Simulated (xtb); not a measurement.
**InCl2O (SMILES [O][In]([Cl])[Cl]): a chain of runs**

Wanted: a structure relaxation (doublet InCl2O, GFN1-xTB), then a geometry optimisation (singlet C2H3NO, GFN1-xTB), then a structure relaxation (doublet C2H3Cl2InNO2, GFN1-xTB) of Cl2InO and its partners. 

The calculation is run with xtb 6.7.1 later snapshot.

## 1. The molecule

The species is InCl2O (4 atoms), meant as a doublet with charge 0. As SMILES, `[O][In]([Cl])[Cl]`. The coordinates come from a PBE0-D4/def2-TZVP relaxation. The run starts from this shape.

Bond lengths: O1–In2 1.989 Å, In2–Cl3 2.293 Å, In2–Cl4 2.293 Å. Angles: O1–In2–Cl3 119.2°, O1–In2–Cl4 119.2°, Cl3–In2–Cl4 121.6°.

## 2. A structure relaxation at GFN1-xTB (run 1)

File .CHRG:

```
0
```

File .UHF:

```
1
```

File mol.coord:

```
$coord
      1.145740949361      1.916182290371      3.151307285426  o
      0.059904318151      0.030235617994      0.085793566058  in
      1.401420894022     -4.053462537322     -0.469030024132  cl
     -2.502186361617      1.993094143643     -2.806621240294  cl
$end
```

Launch:

```bash
$ xtb mol.coord --gfn 1 -o tight > run.log 2> xtb.err
```

The program printed:

```text
* xtb version 6.7.1
   ID    Z sym.   atoms
    1    8 o      1
    2   49 in     2
    3   17 cl     3, 4

           -------------------------------------------------
          |                Calculation Setup                |
           -------------------------------------------------

          program call               : xtb mol.coord --gfn 1 -o tight
          coordinate file            : mol.coord
          omp threads                :                     1

           -------------------------------------------------
          |                 G F N 1 - x T B                 |
           -------------------------------------------------

      * Hamiltonian:
        H0-scaling (s, p, d)           1.850000    2.250000    2.000000
        zeta-weighting                 0.000000
      * Dispersion:
        s8                             2.400000
        a1                             0.630000
        a2                             5.000000
        s9                             0.000000
      * Repulsion:
        kExp                           1.500000
        rExp                           1.000000
      * Coulomb:
        alpha                          2.000000
        third order                    atomic
        anisotropic                    false
      * Halogen bond correction:
        rad-scale                      1.300000
        damping                        0.440000

          ...................................................
          :                      SETUP                      :
          :.................................................:
          :  # basis functions                  34          :
          :  # atomic orbitals                  31          :
          :  # shells                           11          :
          :  # electrons                        23          :
          :  # halogen bonds                     2          :
          :  max. iterations                   250          :
          :  Hamiltonian                  GFN1-xTB          :
          :  restarted?                      false          :
          :  GBSA solvation                  false          :
          :  PC potential                    false          :
          :  electronic temp.          300.0000000     K    :
          :  accuracy                    1.0000000          :
          :  -> integral cutoff          0.2500000E+02      :
          :  -> integral neglect         0.1000000E-07      :
          :  -> SCF convergence          0.1000000E-05 Eh   :
          :  -> wf. convergence          0.2000000E-04 e    :
          :  Broyden damping             0.4000000          :
          :  net charge                          0          :
          :  unpaired electrons                  1          :
          ...................................................

 iter      E             dE          RMSdq      gap      omega  full diag
   1    -14.4750728 -0.144751E+02  0.696E+00    4.69       0.0  T
   2    -14.2981205  0.176952E+00  0.738E+00    2.46       1.0  T
   3    -14.6678884 -0.369768E+00  0.197E+00    4.73       1.0  T
[... 15 lines of this table left out ...]
  19    -14.6809090 -0.167393E-09  0.486E-05    4.93    1029.8  T

   *** convergence criteria satisfied after 19 iterations ***

         #    Occupation            Energy/Eh            Energy/eV
      -------------------------------------------------------------
         1        2.0000           -0.9250224             -25.1711
       ...           ...                  ...                  ...
         6        2.0000           -0.4934703             -13.4280
         7        2.0000           -0.4898748             -13.3302
         8        1.9994           -0.4779814             -13.0065
[... 8 lines of this table left out ...]
        17                         -0.0988098              -2.6888
       ...                                ...                  ...
        31                          0.4226046              11.4997
      -------------------------------------------------------------
                  HL-Gap            0.1811899 Eh            4.9304 eV
             Fermi-level           -0.4247466 Eh          -11.5579 eV

 SCC (total)                   0 d,  0 h,  0 min,  0.005 sec
 SCC setup                      ...        0 min,  0.000 sec (  1.086%)
 Dispersion                     ...        0 min,  0.000 sec (  0.425%)
 classical contributions        ...        0 min,  0.000 sec (  0.125%)
 integral evaluation            ...        0 min,  0.001 sec ( 19.583%)
 iterations                     ...        0 min,  0.003 sec ( 51.377%)
 molecular gradient             ...        0 min,  0.001 sec ( 25.283%)
 printout                       ...        0 min,  0.000 sec (  1.954%)

[... 3 lines left out ...]
         :: total energy             -14.662134665982 Eh    ::
[... 31 lines left out ...]
          :   energy convergence         0.1000000E-05 Eh   :
          :   grad. convergence          0.8000000E-03 Eh/α :
[... 25 lines left out ...]
 * total energy  :   -14.6621347 Eh     change       -0.1569056E-10 Eh
[... 16 lines left out ...]
 * total energy  :   -14.6638449 Eh     change       -0.1710228E-02 Eh
[... 16 lines left out ...]
 * total energy  :   -14.6643245 Eh     change       -0.4796396E-03 Eh
[... 16 lines left out ...]
 * total energy  :   -14.6644095 Eh     change       -0.8492337E-04 Eh
[... 16 lines left out ...]
 * total energy  :   -14.6644107 Eh     change       -0.1216691E-05 Eh
[... 18 lines left out ...]
 * total energy  :   -14.6644109 Eh     change       -0.2555919E-06 Eh
[... 4 lines left out ...]
   *** GEOMETRY OPTIMIZATION CONVERGED AFTER 6 ITERATIONS ***
[... 2 lines left out ...]
 total energy gain   :        -0.0022763 Eh       -1.4284 kcal/mol
[... 15 lines left out ...]
 final structure:
[... 23 lines left out ...]
          |                Final Singlepoint                |
[... 19 lines left out ...]
          :  -> SCF convergence          0.1000000E-05 Eh   :
          :  -> wf. convergence          0.2000000E-04 e    :
[... 5 lines left out ...]
 iter      E             dE          RMSdq      gap      omega  full diag
   1    -14.6847125 -0.146847E+02  0.733E-08    5.11       0.0  T
   2    -14.6847125 -0.177636E-14  0.520E-07    5.11   96170.3  T
   3    -14.6847125 -0.532907E-14  0.273E-08    5.11  100000.0  T

   *** convergence criteria satisfied after 3 iterations ***

         #    Occupation            Energy/Eh            Energy/eV
      -------------------------------------------------------------
         1        2.0000           -0.9226312             -25.1061
       ...           ...                  ...                  ...
         6        2.0000           -0.4909745             -13.3601
         7        2.0000           -0.4896759             -13.3248
         8        1.9988           -0.4766007             -12.9690
[... 8 lines of this table left out ...]
        17                         -0.0963460              -2.6217
       ...                                ...                  ...
        31                          0.4579276              12.4608
      -------------------------------------------------------------
                  HL-Gap            0.1877627 Eh            5.1093 eV
             Fermi-level           -0.4225882 Eh          -11.4992 eV

 SCC (total)                   0 d,  0 h,  0 min,  0.003 sec
 SCC setup                      ...        0 min,  0.000 sec (  0.989%)
 Dispersion                     ...        0 min,  0.000 sec (  0.250%)
 classical contributions        ...        0 min,  0.000 sec (  0.200%)
 integral evaluation            ...        0 min,  0.001 sec ( 34.945%)
 iterations                     ...        0 min,  0.000 sec ( 13.721%)
 molecular gradient             ...        0 min,  0.001 sec ( 46.247%)
 printout                       ...        0 min,  0.000 sec (  3.363%)

         :::::::::::::::::::::::::::::::::::::::::::::::::::::
         ::                     SUMMARY                     ::
         :::::::::::::::::::::::::::::::::::::::::::::::::::::
         :: total energy             -14.664410929014 Eh    ::
         :: gradient norm              0.000003989375 Eh/a0 ::
         :: HOMO-LUMO gap              5.109283931058 eV    ::
         ::.................................................::
         :: SCC energy               -14.684712466470 Eh    ::
         :: -> electrostatic           0.044342004815 Eh    ::
         :: repulsion energy           0.021689436889 Eh    ::
         :: dispersion energy         -0.001387899434 Eh    ::
         :: halogen bond corr.         0.000000000000 Eh    ::
         :: add. restraining           0.000000000000 Eh    ::
         :: total charge               0.000000000000 e     ::
         :::::::::::::::::::::::::::::::::::::::::::::::::::::

           -------------------------------------------------
          |                Property Printout                |
           -------------------------------------------------

    * Orbital Energies and Occupations

         #    Occupation            Energy/Eh            Energy/eV
      -------------------------------------------------------------
         1        2.0000           -0.9226312             -25.1061
         2        2.0000           -0.9203116             -25.0430
         3        2.0000           -0.7335972             -19.9622
[... 19 lines of this table left out ...]
        23                         -0.0501078              -1.3635
       ...                                ...                  ...
        31                          0.4579276              12.4608
      -------------------------------------------------------------
                  HL-Gap            0.1877627 Eh            5.1093 eV
             Fermi-level           -0.4225882 Eh          -11.4992 eV

  Mulliken/CM5 charges         n(s)   n(p)   n(d)
     1     -0.44018 -0.50689   1.774  4.666  0.000
     2      0.58691  0.67436   1.373  0.820  0.220
     3     -0.07336 -0.08373   1.918  5.157 -0.002
     4     -0.07336 -0.08373   1.918  5.157 -0.002

Wiberg/Mayer (AO) data.
largest (>0.10) Wiberg bond orders for each atom

 ---------------------------------------------------------------------------
     #   Z sym  total        # sym  WBO       # sym  WBO       # sym  WBO
 ---------------------------------------------------------------------------
     1   8      1.523 --     2      1.015     3      0.254     4      0.254
     2  49      2.671 --     1      1.015     4      0.828     3      0.828
     3  17      1.193 --     2      0.828     1      0.254     4      0.112
     4  17      1.193 --     2      0.828     1      0.254     3      0.112
 ---------------------------------------------------------------------------

Topologies differ in total number of bonds
Writing topology from bond orders to xtbtopo.mol

 dipole moment from electron density (au)
     X       Y       Z
  -0.3908  -0.6789  -1.1035  total (Debye):    3.440

           -------------------------------------------------
          |                Geometry Summary                 |
           -------------------------------------------------

      molecular mass/u    :      201.7233667
   center of mass at/Å    :       -0.0302317      -0.0916933      -0.1296375
  moments of inertia/u·Å² :        0.1383294E+03   0.2879403E+03   0.4262697E+03
rotational constants/cm⁻¹ :        0.1218658E+00   0.5854558E-01   0.3954687E-01

 * 2 selected distances

     #   Z          #   Z                                           value/Å
     2  49          3  17                                         2.3204496 (max)
     2  49          4  17                                         2.3204444 (min)

 * 1 distinct bonds (by element types)

   Z      Z             #   av. dist./Å        max./Å        min./Å
  17 Cl  49 In          2     2.3204470     2.3204496     2.3204444

optimized geometry written to: xtbopt.coord

           -------------------------------------------------
          | TOTAL ENERGY              -14.664410929014 Eh   |
          | GRADIENT NORM               0.000003989375 Eh/α |
          | HOMO-LUMO GAP               5.109283931058 eV   |
           -------------------------------------------------

------------------------------------------------------------------------
------------------------------------------------------------------------
 total:
 * wall-time:     0 d,  0 h,  0 min,  0.033 sec
 *  cpu-time:     0 d,  0 h,  0 min,  0.033 sec
 * ratio c/w:     1.000 speedup
 SCF:
 * wall-time:     0 d,  0 h,  0 min,  0.005 sec
 *  cpu-time:     0 d,  0 h,  0 min,  0.005 sec
 * ratio c/w:     1.000 speedup
 ANC optimizer:
 * wall-time:     0 d,  0 h,  0 min,  0.024 sec
 *  cpu-time:     0 d,  0 h,  0 min,  0.024 sec
 * ratio c/w:     1.000 speedup
```

Standard error:

```text
normal termination of xtb
```

Run time: 0.042 s. Hardware: 1 thread of Arm Neoverse V2, shared host.

The path in brief:

| step | energy from the first frame kept (eV) |
| --- | --- |
| 0 | 0.0000 |
| 1 | -0.0465 |
| 2 | -0.0596 |
| 3 | -0.0619 |
| 4 | -0.0619 |
| 5 | -0.0619 |

After the run. Bond lengths: O1–In2 1.896 Å, In2–Cl3 2.320 Å, In2–Cl4 2.320 Å. Angles: O1–In2–Cl3 119.7°, O1–In2–Cl4 119.7°, Cl3–In2–Cl4 120.6°.

(Continued in part 2 of 3.)
